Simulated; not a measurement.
A first try at a rigid scan of one bond length of C₂H₄GeS, SMILES C#[C][GeH2][SH], using the program, Python API.

Run as a notebook:

**Cell 1**
```python
import dft as az
import numpy as np
```

**Cell 2**
```python
mol = (
    az.Crystal.molecule()
    .atom("C", (-2.3728, 0.6201, -0.07))
    .atom("C", (-1.2497, 0.1929, 0.0233))
    .atom("Ge", (0.5152, -0.4775, 0.1695))
    .atom("S", (1.9426, 1.0231, -0.6317))
    .atom("H", (-3.3589, 0.9953, -0.1519))
    .atom("H", (0.8403, -0.756, 1.6592))
    .atom("H", (0.6375, -1.792, -0.6425))
    .atom("H", (3.0458, 0.1942, -0.3559))
)
```

**Cell 3**
```python
symbols = [site.symbol for site in mol.cartesian_sites]
start = np.array([site.position_ang for site in mol.cartesian_sites])
axis = (start[5] - start[2]) / np.linalg.norm(start[5] - start[2])
moving = [5]
lengths, energies = [1.364, 1.426, 1.488, 1.55, 1.612, 1.674, 1.736, 1.829], []
for length in lengths:
    xyz = start.copy()
    xyz[moving] += (length - np.linalg.norm(start[5] - start[2])) * axis
    point = az.Crystal.molecule()
    for symbol, place in zip(symbols, xyz):
        point = point.atom(symbol, place.tolist())
    job = (
        point.calculation()
        .basis(gaussian="def2-SVP")
        .functional("cam_b3lyp")
    )
    summary = job.run().report()
    energies.append(summary["free_energy_ev"])
    print(f"r = {length:6.3f} A  E = {energies[-1]:.5f} eV  <S^2> = {abs(summary['mean_field']['state']['spin_squared']):.3f}")
```
Output:
```text
Traceback (most recent call last):
  File "<cell 3>", line 17, in <module>
    summary = job.run().report()
TypeError: 'dict' object is not callable
```

What is wrong, and how is it mended?

The fault: report is a dict, not a method. Mended:

```diff
--- before
+++ after
@@
     )
-    summary = job.run().report()
+    summary = job.run().report
     energies.append(summary["free_energy_ev"])
```

Notebook, run cell by cell (the value of a cell's last expression is shown):

(earlier cells as before)

In [3]:
```python
symbols = [site.symbol for site in mol.cartesian_sites]
start = np.array([site.position_ang for site in mol.cartesian_sites])
axis = (start[5] - start[2]) / np.linalg.norm(start[5] - start[2])
moving = [5]
lengths, energies = [1.364, 1.426, 1.488, 1.55, 1.612, 1.674, 1.736, 1.829], []
for length in lengths:
    xyz = start.copy()
    xyz[moving] += (length - np.linalg.norm(start[5] - start[2])) * axis
    point = az.Crystal.molecule()
    for symbol, place in zip(symbols, xyz):
        point = point.atom(symbol, place.tolist())
    job = (
        point.calculation()
        .basis(gaussian="def2-SVP")
        .functional("cam_b3lyp")
    )
    summary = job.run().report
    energies.append(summary["free_energy_ev"])
    print(f"r = {length:6.3f} A  E = {energies[-1]:.5f} eV  <S^2> = {abs(summary['mean_field']['state']['spin_squared']):.3f}")
```
```text
r =  1.364 A  E = -69481.04096 eV  <S^2> = 0.000
r =  1.426 A  E = -69481.24579 eV  <S^2> = 0.000
r =  1.488 A  E = -69481.34458 eV  <S^2> = 0.000
r =  1.550 A  E = -69481.36168 eV  <S^2> = 0.000
r =  1.612 A  E = -69481.31627 eV  <S^2> = 0.000
r =  1.674 A  E = -69481.22348 eV  <S^2> = 0.000
r =  1.736 A  E = -69481.09521 eV  <S^2> = 0.000
r =  1.829 A  E = -69480.85628 eV  <S^2> = 0.000
```

In [4]:
```python
# quartic fit about the minimum
fit = np.polynomial.Polynomial.fit(lengths, np.array(energies) - min(energies), 4).convert()
roots = [r.real for r in fit.deriv().roots() if abs(r.imag) < 1e-9 and fit.deriv(2)(r.real) > 0]
r_e = min(roots, key=lambda r: abs(r - lengths[int(np.argmin(energies))]))
print(f"minimum of the fit at {r_e:.4f} A, force constant {fit.deriv(2)(r_e):.2f} eV/A^2")
```
```text
minimum of the fit at 1.5335 A, force constant 17.52 eV/A^2
```

Caveats:
- Total energies depend on the basis set; only differences at equal settings carry meaning.
- The rest of the molecule is held rigid at a force-field or estimated start geometry, and the basis set is modest; single-reference methods fail as a bond breaks.
- The orbitals are restricted, so S² is zero by construction.
- Wall time of the script: 24 s on 1 thread of Arm Neoverse V2 (shared host), peak memory 0.3 GiB.
